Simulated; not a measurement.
# LiSc: one candidate structure

Where does LiSc go from the start given, caesium chloride type (Pm-3m, No. 221)?

Program: an electronic-structure code. Level of theory: DFT PBE, scalar-relativistic, plane waves, PAW. These are calculated values, not measurements.

## Step 1: The structure to begin with

The structure is cubic, space group Pm-3m (No. 221). The conventional cell has a = 3.184 Å, b = 3.184 Å, c = 3.184 Å, α = 90.00°, β = 90.00°, γ = 90.00°. Li (site symmetry m-3m) has 8 Sc at 2.76 Å as nearest neighbours. Around Sc (site symmetry m-3m) lie 8 Li at 2.76 Å.

As a file:

```cif
data_structure
_symmetry_space_group_name_H-M 'P 1'
_symmetry_Int_Tables_number 1
_cell_length_a 3.1837
_cell_length_b 3.1837
_cell_length_c 3.1837
_cell_angle_alpha 90.000
_cell_angle_beta 90.000
_cell_angle_gamma 90.000
_cell_volume 32.27
loop_
_atom_site_label
_atom_site_type_symbol
_atom_site_fract_x
_atom_site_fract_y
_atom_site_fract_z
_atom_site_occupancy
Li1 Li 0.00000 0.00000 0.00000 1
Sc1 Sc 0.50000 0.50000 0.50000 1
```

This is candidate A: caesium chloride type (Pm-3m, No. 221).

## Step 2: Quick check of gap, pressure and forces (candidate A)

Contents of input.yaml:

```yaml
crystal:
  lattice:
    - [3.1836830092, 0.0, 0.0]
    - [0.0, 3.1836830092, 0.0]
    - [0.0, 0.0, 3.1836830092]
  atoms:
    - { symbol: Li, position: [0.0, 0.0, 0.0] }
    - { symbol: Sc, position: [0.5, 0.5, 0.5] }
basis:
  ecutwfc: 420
kpoints:
  mp_grid: { grid: [6, 6, 6] }
hamiltonian:
  xc: pbe
scf:
  occupations: { method: gaussian, width: 0.1 }
  lower_state_search: "off"
output:
  forces: true
  stress: true
  eigenvalues: true
```

Launch:

```console
dft run input.yaml --threads 1 --pin off --max-ram 2560MiB --backend cpu --events-out ev --progress --plain --runs-dir out
```

Output, shortened:

```text
Warning: RAYON_NUM_THREADS=1 ignored (pool sized by the plan → 1); use --threads N
[...]
Pseudopotentials: kind: paw
Pseudopotential: Li, paw, valence charge 3, recommended cutoff 420 eV (normal), Li.paw
Pseudopotential: Sc, paw, valence charge 11, recommended cutoff 420 eV (normal), Sc.paw
Functional definition: PBE
[...]
Crystal: 2 atoms, lattice volume = 32.269 Å³
Basis set: ecut = 420 eV, 619 PW (Γ), exchange–correlation on 48×48×48 points (8 copies of the dense FFT grid, shifted against one another)
Bands: 11, of which v1, the nominal top of the filled ones, is band 7 counted from 1 (6 counted from 0)
Symmetry: 48 space group operations
Space group: Pm-3m (ITA 221), of the structure as read, at distance tolerance 3.2e-5 Å
[...]
SCF converged after 6 iterations
Free energy (F): -2339.668117 eV
[...]
E sigma→0 (E₀):  -2339.662379 eV
Entropy (-TS):   -0.011475 eV (-5.738 meV/atom)
Fermi energy:    8.428227 eV
[...]
--- Forces (eV/Å), atoms counted from 1 ---
  atom   1  Li    -0.00000000     0.00000000     0.00000000
  atom   2  Sc     0.00000000     0.00000000     0.00000000
[...]
--- Stress (GPa, compression-positive) ---
       15.943954       0.000000       0.000000
        0.000000      15.943954       0.000000
        0.000000       0.000000      15.943954
  P = ⅓ Tr σ = 15.9440 GPa (159.440 kbar)
--- Band table (eV; the first three rows and the last of 20) ---
  k-point 0: bands = ["-40.8354", "-36.3674", "-19.3478", "-19.3478", "-19.3478", "3.5732", "8.3463", "8.3463", "11.9103", "11.9103", "11.9103"]
[...]
```

It took 0.4 s on 1 thread of Intel Xeon 6975P-C (Granite Rapids), shared host; peak memory 0.32 GiB.

From the probe: pressure 15.9 GPa, largest force 0.00 eV/Å, gap on this mesh none (metal). With stress or forces this large, a rough relaxation on a coarse mesh goes ahead of the careful one.

## Step 3: Rough relaxation on the coarse mesh (candidate A)

Changes to input.yaml since step 2:

```diff
@@ -21 +21,6 @@
   eigenvalues: true
+relax:
+  adjacent_minimum: "off"
+  f_tol: 0.04
+  max_steps: 70
+  cell: { stress_tol: 0.4 }
```

Launch:

```console
dft run input.yaml --threads 1 --pin off --max-ram 2560MiB --backend cpu --events-out ev --progress --plain --runs-dir out
```

Output:

```text
Warning: RAYON_NUM_THREADS=1 ignored (pool sized by the plan → 1); use --threads N
Engine: dft, x86_64-unknown-linux-gnu
Pseudopotentials: kind: paw
Pseudopotential: Li, paw, valence charge 3, recommended cutoff 420 eV (normal), Li.paw
Pseudopotential: Sc, paw, valence charge 11, recommended cutoff 420 eV (normal), Sc.paw
Functional definition: PBE
  parameter kappa = 0.804
  parameter beta = 0.06672455060314922
  exchange = pbe_x(kappa = kappa, mu = beta*pi^2/3)
  correlation = pbe_c(beta = beta)
Crystal: 2 atoms, lattice volume = 32.269 Å³
Basis set: ecut = 420 eV, 619 PW (Γ), exchange–correlation on 48×48×48 points (8 copies of the dense FFT grid, shifted against one another)
Bands: 11, of which v1, the nominal top of the filled ones, is band 7 counted from 1 (6 counted from 0)
Symmetry: 48 space group operations
Space group: Pm-3m (ITA 221), of the structure as read, at distance tolerance 3.2e-5 Å
k-points: 20 of 216
Non-local potential: Li, projectors of the file, l = 0: 3, l = 1: 2, l = 2: 1
Non-local potential: Sc, projectors of the file, l = 0: 3, l = 1: 2, l = 2: 3, l = 3: 1
PAW form: soft (Blöchl's): semilocal exchange-correlation on the pseudo side does not see the compensation charge
PAW one-centre angular grid: Li, 110 points (default); XC on 64 Gauss nodes
PAW one-centre angular grid: Sc, 590 points (default); XC on 64 Gauss nodes
Initial density: superposition of atomic densities (neutral atoms: chi_scale 0, normalization atom), corrected by the library's trained network
Initial wavefunctions: pseudopotential atomic-orbital guess
Functional: x = pbe(κ = 0.804, μ = 0.2195149727645171), c = pbe(β = 0.06672455060314922)
SCF iter   1: F=—  HF=-2339.669336 eV  |F-HF|=—  |Δ(HF+E_count)|=         —  Δρ=2.72e-3  dr2=3.49e-3  ethr=1.77e-3  ⟨swp⟩=4.1  Hψ=1092  notcnv=0
preconditioner: auto → none  [metal: Δε(μ)=0.073 eV  Ē_g=3.302 eV  σ=0.100 eV  W_gap=0.39  n_scr=6 (ndim 8)  ℏωp=13.1 eV  f_vac=0.000  D(μ)=2.22/eV (n_scr^D=26)  sad-step TF]
SCF iter   2: F=—  HF=-2339.668218 eV  |F-HF|=—  |Δ(HF+E_count)|=   1.12e-3  Δρ=1.16e-3  dr2=5.76e-4  ethr=2.49e-5  ⟨swp⟩=1.0  Hψ=380  notcnv=0
SCF iter   3: F=—  HF=-2339.668109 eV  |F-HF|=—  |Δ(HF+E_count)|=   1.09e-4  Δρ=2.09e-4  dr2=6.88e-6  ethr=4.12e-6  ⟨swp⟩=2.0  Hψ=263  notcnv=0
SCF iter   4: F=—  HF=-2339.668117 eV  |F-HF|=—  |Δ(HF+E_count)|=   8.20e-6  Δρ=3.66e-5  dr2=3.13e-7  ethr=4.91e-8  ⟨swp⟩=2.7  Hψ=343  notcnv=0
iter 5 did not close the SCF: its close was put off for the readings that it lacked (scf_convergence_deferred on its scf_iter line)
SCF iter   5: F=-2339.668117 eV  HF=-2339.668117 eV  |F-HF|=1.51e-8  |Δ(HF+E_count)|=   2.25e-7  Δρ=7.29e-6  dr2=1.91e-8  ethr=2.24e-9  ⟨swp⟩=2.7  Hψ=364  notcnv=0
SCF iter   6: F=-2339.668117 eV  HF=-2339.668117 eV  |F-HF|=2.20e-10  |Δ(HF+E_count)|=   4.61e-9  Δρ=9.49e-7  dr2=2.85e-10  ethr=1.37e-10  ⟨swp⟩=1.3  Hψ=671  notcnv=0
SCF 1 converged in 6 iterations: F = -2339.668117 eV  dr2 = 2.85e-10
relax step   1: F+E_penalty+E_count = -2339.66811715 eV  Δ(F+E_penalty+E_count) = +0.000e0 eV  max|allowed force component| = 8.415e-30 eV/Å  Δτ_max = 0.0000 Å  P = +15.944 GPa  Ω = 32.269 Å³  (6 SCF iters, dr2 threshold 1.00e-7 eV, accepted)
Crystal: 2 atoms, lattice volume = 37.222 Å³
Basis set: ecut = 420 eV, 739 PW (Γ), exchange–correlation on 48×48×48 points (8 copies of the dense FFT grid, shifted against one another)
Initial density: handed on by an earlier stage of this run
Initial wavefunctions: those handed on with the density
iter 1 solved again at ethr=3.71e-5 eV; its pass at ethr=3.10e-3 eV (dr2=5.20e-3 eV) is discarded
SCF iter   1: F=—  HF=-2339.990986 eV  |F-HF|=—  |Δ(HF+E_count)|=         —  Δρ=3.07e-3  dr2=5.23e-3  ethr=3.71e-5  ⟨swp⟩=1.0  Hψ=1502  notcnv=0
preconditioner: auto → none  [metal: Δε(μ)=0.059 eV  Ē_g=2.936 eV  σ=0.100 eV  W_gap=0.32  n_scr=6 (ndim 8)  ℏωp=12.2 eV  f_vac=0.000  D(μ)=2.51/eV (n_scr^D=26)]
SCF iter   2: F=—  HF=-2339.990049 eV  |F-HF|=—  |Δ(HF+E_count)|=   9.37e-4  Δρ=1.96e-3  dr2=1.41e-3  ethr=3.71e-5  ⟨swp⟩=2.9  Hψ=391  notcnv=0
SCF iter   3: F=—  HF=-2339.989735 eV  |F-HF|=—  |Δ(HF+E_count)|=   3.14e-4  Δρ=7.62e-4  dr2=1.83e-4  ethr=1.01e-5  ⟨swp⟩=2.9  Hψ=368  notcnv=0
SCF iter   4: F=—  HF=-2339.989690 eV  |F-HF|=—  |Δ(HF+E_count)|=   4.48e-5  Δρ=1.47e-4  dr2=5.97e-6  ethr=1.31e-6  ⟨swp⟩=2.0  Hψ=334  notcnv=0
SCF iter   5: F=-2339.989692 eV  HF=-2339.989692 eV  |F-HF|=2.61e-8  |Δ(HF+E_count)|=   2.12e-6  Δρ=1.52e-5  dr2=6.20e-8  ethr=1.43e-9  ⟨swp⟩=3.1  Hψ=867  notcnv=0
SCF 2 converged in 5 iterations: F = -2339.989692 eV  dr2 = 6.20e-8
relax step   2: F+E_penalty+E_count = -2339.98969233 eV  Δ(F+E_penalty+E_count) = -3.216e-1 eV  max|allowed force component| = 1.272e-29 eV/Å  Δτ_max = 0.0000 Å  P = +5.859 GPa  Ω = 37.222 Å³  energy of the carried Pulay correction = -5.910e-4 eV  (5 SCF iters, dr2 threshold 2.00e-7 eV, accepted)
Crystal: 2 atoms, lattice volume = 40.856 Å³
Basis set: ecut = 420 eV, 799 PW (Γ), exchange–correlation on 48×48×48 points (8 copies of the dense FFT grid, shifted against one another)
iter 1 solved again at ethr=3.15e-5 eV; its pass at ethr=3.10e-3 eV (dr2=4.41e-3 eV) is discarded
SCF iter   1: F=—  HF=-2340.068934 eV  |F-HF|=—  |Δ(HF+E_count)|=         —  Δρ=2.41e-3  dr2=4.43e-3  ethr=3.15e-5  ⟨swp⟩=1.1  Hψ=1459  notcnv=0
preconditioner: auto → none  [metal: Δε(μ)=0.018 eV  Ē_g=2.745 eV  σ=0.100 eV  W_gap=0.10  n_scr=6 (ndim 8)  ℏωp=11.6 eV  f_vac=0.000  D(μ)=2.83/eV (n_scr^D=26)]
SCF iter   2: F=—  HF=-2340.068108 eV  |F-HF|=—  |Δ(HF+E_count)|=   8.26e-4  Δρ=1.75e-3  dr2=1.44e-3  ethr=3.15e-5  ⟨swp⟩=3.0  Hψ=419  notcnv=0
SCF iter   3: F=—  HF=-2340.067727 eV  |F-HF|=—  |Δ(HF+E_count)|=   3.81e-4  Δρ=5.10e-4  dr2=9.09e-5  ethr=1.03e-5  ⟨swp⟩=2.5  Hψ=335  notcnv=0
SCF iter   4: F=—  HF=-2340.067654 eV  |F-HF|=—  |Δ(HF+E_count)|=   7.32e-5  Δρ=5.51e-5  dr2=9.49e-7  ethr=6.49e-7  ⟨swp⟩=2.0  Hψ=340  notcnv=0
SCF iter   5: F=-2340.067655 eV  HF=-2340.067655 eV  |F-HF|=4.63e-9  |Δ(HF+E_count)|=   5.53e-7  Δρ=7.83e-6  dr2=1.35e-8  ethr=1.43e-9  ⟨swp⟩=5.0  Hψ=1043  notcnv=0
SCF 3 converged in 5 iterations: F = -2340.067655 eV  dr2 = 1.35e-8
relax step   3: F+E_penalty+E_count = -2340.06765458 eV  Δ(F+E_penalty+E_count) = -7.796e-2 eV  max|allowed force component| = 1.064e-30 eV/Å  Δτ_max = 0.0000 Å  P = +1.346 GPa  Ω = 40.856 Å³  energy of the carried Pulay correction = -9.473e-4 eV  (5 SCF iters, dr2 threshold 2.00e-7 eV, accepted)
Crystal: 2 atoms, lattice volume = 42.081 Å³
iter 1 solved again at ethr=3.74e-6 eV; its pass at ethr=3.10e-3 eV (dr2=5.23e-4 eV) is discarded
SCF iter   1: F=—  HF=-2340.073481 eV  |F-HF|=—  |Δ(HF+E_count)|=         —  Δρ=8.10e-4  dr2=5.45e-4  ethr=3.74e-6  ⟨swp⟩=2.0  Hψ=1426  notcnv=0
preconditioner: auto → none  [metal: Δε(μ)=0.010 eV  Ē_g=2.703 eV  σ=0.100 eV  W_gap=0.06  n_scr=6 (ndim 8)  ℏωp=11.4 eV  f_vac=0.000  D(μ)=2.90/eV (n_scr^D=26)]
SCF iter   2: F=—  HF=-2340.073381 eV  |F-HF|=—  |Δ(HF+E_count)|=   1.00e-4  Δρ=6.11e-4  dr2=1.88e-4  ethr=3.74e-6  ⟨swp⟩=3.0  Hψ=368  notcnv=0
SCF iter   3: F=—  HF=-2340.073288 eV  |F-HF|=—  |Δ(HF+E_count)|=   9.33e-5  Δρ=1.56e-4  dr2=9.01e-6  ethr=1.34e-6  ⟨swp⟩=2.5  Hψ=328  notcnv=0
SCF iter   4: F=-2340.073286 eV  HF=-2340.073286 eV  |F-HF|=5.34e-8  |Δ(HF+E_count)|=   2.30e-6  Δρ=1.90e-5  dr2=1.11e-7  ethr=1.43e-9  ⟨swp⟩=3.0  Hψ=856  notcnv=0
SCF 4 converged in 4 iterations: F = -2340.073286 eV  dr2 = 1.11e-7
relax step   4: F+E_penalty+E_count = -2340.07328558 eV  Δ(F+E_penalty+E_count) = -5.631e-3 eV  max|allowed force component| = 6.829e-30 eV/Å  Δτ_max = 0.0000 Å  P = +0.180 GPa  Ω = 42.081 Å³  energy of the carried Pulay correction = -1.056e-3 eV  (4 SCF iters, dr2 threshold 2.00e-7 eV, accepted)
Initial wavefunctions: pseudopotential atomic-orbital guess (no wavefunctions were taken with the density)
iter 1 solved again at ethr=4.37e-8 eV; its pass at ethr=3.10e-3 eV (dr2=6.11e-6 eV) is discarded
SCF iter   1: F=—  HF=-2340.073866 eV  |F-HF|=—  |Δ(HF+E_count)|=         —  Δρ=5.36e-4  dr2=5.04e-6  ethr=4.37e-8  ⟨swp⟩=2.4  Hψ=1587  notcnv=0
preconditioner: auto → none  [metal: Δε(μ)=0.003 eV  Ē_g=2.714 eV  σ=0.100 eV  W_gap=0.02  n_scr=6 (ndim 8)  ℏωp=11.4 eV  f_vac=0.000  D(μ)=2.87/eV (n_scr^D=26)]
SCF iter   2: F=—  HF=-2340.074190 eV  |F-HF|=—  |Δ(HF+E_count)|=   3.24e-4  Δρ=2.70e-4  dr2=1.97e-6  ethr=3.60e-8  ⟨swp⟩=2.0  Hψ=345  notcnv=0
SCF iter   3: F=—  HF=-2340.074281 eV  |F-HF|=—  |Δ(HF+E_count)|=   9.15e-5  Δρ=1.27e-4  dr2=4.54e-7  ethr=1.41e-8  ⟨swp⟩=2.0  Hψ=346  notcnv=0
SCF iter   4: F=—  HF=-2340.074308 eV  |F-HF|=—  |Δ(HF+E_count)|=   2.64e-5  Δρ=1.36e-5  dr2=2.39e-8  ethr=3.24e-9  ⟨swp⟩=2.0  Hψ=346  notcnv=0
SCF iter   5: F=-2340.074308 eV  HF=-2340.074308 eV  |F-HF|=1.27e-9  |Δ(HF+E_count)|=   2.72e-7  Δρ=9.96e-7  dr2=1.44e-10  ethr=9.14e-12  ⟨swp⟩=2.0  Hψ=786  notcnv=0
SCF 5 converged in 5 iterations: F = -2340.074308 eV  dr2 = 1.44e-10
relax step   5: F+E_penalty+E_count = -2340.07430807 eV  Δ(F+E_penalty+E_count) = -1.022e-3 eV  max|allowed force component| = 3.123e-30 eV/Å  Δτ_max = 0.0000 Å  P = +0.213 GPa  Ω = 42.081 Å³  stress off target by 2.13e-1 GPa  SCF on the basis re-selected at this cell (its energy is not comparable with the rows above)  (5 SCF iters)
basis re-selected at this cell: Δ(F+E_penalty+E_count) = -1.022e-3 eV, ΔP = +0.034 GPa vs the last step (what re-selecting the basis moved, of the pressure what is left beyond the Pulay correction that the steps carried, after the strain that the cell walked since its last selection, with what the two solves' SCF thresholds leave and, on support functions, any second-order correction that the steps lacked; it is no measure of the basis error at this ecutwfc). This SCF's stress stands 2.13e-1 GPa from its target on what of the cell is left free (relax.cell.stress_tol is 4.00e-1 GPa) and its largest allowed force component is 3.12e-30 eV/Å (relax.f_tol is 4.00e-2 eV/Å): within both
SCF converged after 5 iterations
Free energy (F): -2340.074308 eV
Harris-Foulkes:  -2340.074308 eV  (|F-HF|=1.27e-9)
Internal energy: -2340.059913 eV  (E = F + TS)
E sigma→0 (E₀):  -2340.067111 eV
Entropy (-TS):   -0.014395 eV (-7.197 meV/atom)
Fermi energy:    6.009964 eV
--- Per-component energies (eV) ---
  E_band       = -282.632693
  E_kinetic    = 281.011963
  E_local      = -1071.876819  (includes V_loc(G=0)·N_el)
  E_nonlocal   = 50.244861
  E_hartree    = 363.915415
  E_xc         = -113.861548
  E_vxc        = -141.364955  (∫ρ·V_xc dr)
  E_paw        = -976.435051  (= ΣΔE_a)
  E_vpaw       = -128.478833  (= ΣTr[D̂ρ^β])
  E_aug_tail   = 0.000027  (compensation charges beyond the density's cutoff)
  E_ewald      = -873.058761
  E_smearing   = -0.014395  (= −TS)
  E_closure    = -0.000000  (closes the sum)
  Σ components = -2340.074308   (vs F -2340.074308, Δ=0.00e0)
--- Forces (eV/Å), atoms counted from 1 ---
  atom   1  Li     0.00000000     0.00000000     0.00000000
  atom   2  Sc     0.00000000     0.00000000    -0.00000000
  max |Σ_I F_I| component: 6.38e-30 eV/Å
--- Stress (GPa, compression-positive) ---
        0.213424       0.000000       0.000000
        0.000000       0.213424       0.000000
        0.000000       0.000000       0.213424
  P = ⅓ Tr σ = 0.2134 GPa (2.134 kbar)
--- Band table (eV; the first three rows and the last of 20) ---
  k-point 0: bands = ["-43.9573", "-39.1656", "-22.5088", "-22.5088", "-22.5088", "1.4574", "6.0236", "6.0236", "8.5340", "8.5340", "8.5340"]
  k-point 1: bands = ["-43.9550", "-39.1653", "-22.5365", "-22.5064", "-22.5064", "1.7871", "5.9965", "6.1290", "8.1734", "8.1734", "8.5577"]
  k-point 2: bands = ["-43.9506", "-39.1648", "-22.5915", "-22.5016", "-22.5016", "2.6594", "5.5847", "6.3562", "7.6359", "7.6359", "8.6057"]
  k-point 19: bands = ["-43.9314", "-39.1614", "-22.5943", "-22.5943", "-22.5943", "5.3027", "5.3027", "5.3027", "9.2033", "9.2033", "10.3256"]
--- Relaxed structure (4 steps of the walk, 4 accepted, 1 SCFs on fresh bases) ---
  F+E_penalty+E_count = -2340.07430807 eV   max|allowed force component| = 3.123e-30 eV/Å   (the final SCF, on the basis selected at the relaxed cell)
  cell:  # Å, volume = 42.0806 Å³
    - [3.4782488710031614, -1.4444474582904269e-34, 5.135813185032629e-34]
    - [1.2679038800549306e-33, 3.4782488710031614, -1.2839532962581572e-34]
    - [2.0543252740130515e-33, -1.2839532962581572e-34, 3.4782488710031614]
  atoms:
    - { symbol: Li, position: [2.5810676101567683e-33, -1.6620251995678876e-47, -1.613167256348073e-34] }
    - { symbol: Sc, position: [0.5, 0.5, 0.5] }
```

It took 2 s on 1 thread of Intel Xeon 6975P-C (Granite Rapids), shared host; peak memory 0.35 GiB.

Step by step:

| step | energy from step 1 (eV/cell) | largest force component (eV/Å) | pressure (GPa) | volume (Å³) |
| --- | --- | --- | --- | --- |
| 1 | 0.0000 | 0.0000 | 15.94 | 32.27 |
| 2 | -0.3216 | 0.0000 | 5.86 | 37.22 |
| 3 | -0.3995 | 0.0000 | 1.35 | 40.86 |
| 4 | -0.4052 | 0.0000 | 0.18 | 42.08 |
| 5 | -0.4062 | 0.0000 | 0.21 | 42.08 |

Step 1 is the start. Step 5 repeats the geometry before it on a plane-wave basis chosen anew for that cell, so its energy need not be comparable with the rows above.

|  | before | after | change |
| --- | --- | --- | --- |
| a (Å) | 3.184 | 3.478 | +9.3 % |
| b (Å) | 3.184 | 3.478 | +9.3 % |
| c (Å) | 3.184 | 3.478 | +9.3 % |
| volume (Å³/atom) | 16.13 | 21.04 | +30.4 % |
| shortest distance (Å) | 2.757 | 3.012 | +9.3 % |
| space group (0.01 Å) | Pm-3m | Pm-3m | same |

Forces and stress were held to the start's 48 operations: a distortion of lower symmetry was not tested.

## Step 4: Relaxing cell and atoms (candidate A)

Contents of input.yaml:

```yaml
crystal:
  lattice:
    - [3.478248871, 0.0, 0.0]
    - [0.0, 3.478248871, 0.0]
    - [0.0, 0.0, 3.478248871]
  atoms:
    - { symbol: Li, position: [0.0, 0.0, 0.0] }
    - { symbol: Sc, position: [0.5, 0.5, 0.5] }
basis:
  ecutwfc: 420
kpoints:
  mp_grid: { grid: [16, 16, 16] }
hamiltonian:
  xc: pbe
scf:
  occupations: { method: gaussian, width: 0.1 }
output:
  forces: true
  stress: true
  eigenvalues: true
relax:
  adjacent_minimum: "off"
  f_tol: 0.01
  max_steps: 80
  cell: { stress_tol: 0.05 }
```

Launch:

```console
dft run input.yaml --threads 1 --pin off --max-ram 2560MiB --backend cpu --events-out ev --progress --plain --runs-dir out
```

Output, shortened:

```text
Warning: RAYON_NUM_THREADS=1 ignored (pool sized by the plan → 1); use --threads N
[...]
Pseudopotentials: kind: paw
Pseudopotential: Li, paw, valence charge 3, recommended cutoff 420 eV (normal), Li.paw
Pseudopotential: Sc, paw, valence charge 11, recommended cutoff 420 eV (normal), Sc.paw
Functional definition: PBE
[...]
Crystal: 2 atoms, lattice volume = 42.081 Å³
[...]
  cell:  # Å, volume = 42.3710 Å³
    - [3.486231676543558, 6.429170436097364e-35, 1.1234591342258874e-34]
    - [6.429170436097364e-35, 3.486231676543558, -6.419766481290786e-35]
    - [1.1234591342258874e-34, -6.419766481290786e-35, 3.486231676543558]
  atoms:
    - { symbol: Li, position: [5.767778844485447e-37, -1.8024308889458712e-37, -3.60486177780781e-38] }
    - { symbol: Sc, position: [0.5000000000000001, 0.5000000000000001, 0.5000000000000001] }
```

Wall time 8.4 s (1 thread of Intel Xeon 6975P-C (Granite Rapids), shared host); peak memory 0.44 GiB.

Relaxation path:

| step | energy from step 1 (eV/cell) | largest force component (eV/Å) | pressure (GPa) | volume (Å³) |
| --- | --- | --- | --- | --- |
| 1 | 0.0000 | 0.0000 | 0.25 | 42.08 |
| 2 | -0.0002 | 0.0000 | -0.08 | 42.46 |
| 3 | -0.0002 | 0.0000 | 0.00 | 42.37 |
| 4 | -0.0002 | 0.0000 | 0.00 | 42.37 |

Step 1 is the start. Step 4 repeats the geometry before it on a plane-wave basis chosen anew for that cell, so its energy need not be comparable with the rows above.

|  | before | after | change |
| --- | --- | --- | --- |
| a (Å) | 3.478 | 3.486 | +0.2 % |
| b (Å) | 3.478 | 3.486 | +0.2 % |
| c (Å) | 3.478 | 3.486 | +0.2 % |
| volume (Å³/atom) | 21.04 | 21.19 | +0.7 % |
| shortest distance (Å) | 3.012 | 3.019 | +0.2 % |
| space group (0.01 Å) | Pm-3m | Pm-3m | same |

Forces and stress were held to the start's 48 operations: a distortion of lower symmetry was not tested.

## Step 5: Changed: ecutwfc 40.4 Ry, xc revpbe

Changes to input.yaml since step 4:

```diff
@@ -9,3 +9,3 @@
 basis:
-  ecutwfc: 420
+  ecutwfc: "40.4 Ry"
 kpoints:
@@ -13,3 +13,3 @@
 hamiltonian:
-  xc: pbe
+  xc: revpbe
 scf:
@@ -18,4 +18,4 @@
   forces: true
+  eigenvalues: true
   stress: true
-  eigenvalues: true
 relax:
```

Launch:

```console
dft run input.yaml --threads 1 --pin off --max-ram 2560MiB --backend cpu --events-out ev --progress --plain --runs-dir out
```

Output, shortened:

```text
Warning: RAYON_NUM_THREADS=1 ignored (pool sized by the plan → 1); use --threads N
[...]
Pseudopotentials: kind: paw
Pseudopotential: Li, paw, valence charge 3, recommended cutoff 420 eV (normal), Li.paw
Pseudopotential: Sc, paw, valence charge 11, recommended cutoff 420 eV (normal), Sc.paw
Functional definition: revPBE
[...]
Crystal: 2 atoms, lattice volume = 42.081 Å³
[...]
  F+E_penalty+E_count = -2343.76998005 eV   max|allowed force component| = 1.553e-30 eV/Å   (the final SCF, on the basis selected at the relaxed cell)
  cell:  # Å, volume = 43.7762 Å³
    - [3.5243537305038615, -1.920914501823728e-34, -7.703719777548943e-34]
    - [-5.772774390598199e-34, 3.5243537305038615, -6.419766481290786e-35]
    - [-7.703719777548943e-34, -6.419766481290786e-35, 3.5243537305038615]
  atoms:
    - { symbol: Li, position: [3.3572891520409003e-47, 2.8838894222462477e-37, -8.65166826678071e-37] }
    - { symbol: Sc, position: [0.5, 0.5, 0.5] }
```

Run time: 14 s. Hardware: 1 thread of Intel Xeon 6975P-C (Granite Rapids), shared host; peak memory 0.48 GiB.

| run | ending | energy change | pressure (GPa) | gap (eV) | force (eV/Å) | cycles | time |
| --- | --- | --- | --- | --- | --- | --- | --- |
| step 4 | converged | - | 0.0 | 0.00 | 0.00 | - | 8.4 s |
| variant | converged | not comparable | 0.0 | 0.00 | 0.00 | - | 14 s |

Total energies don't compare across a change of functional; the final volume goes from 42.37 to 43.78 Å³. The cutoff changed too. Cost: 14 s against 8.4 s.

(Continued in part 2 of 2.)
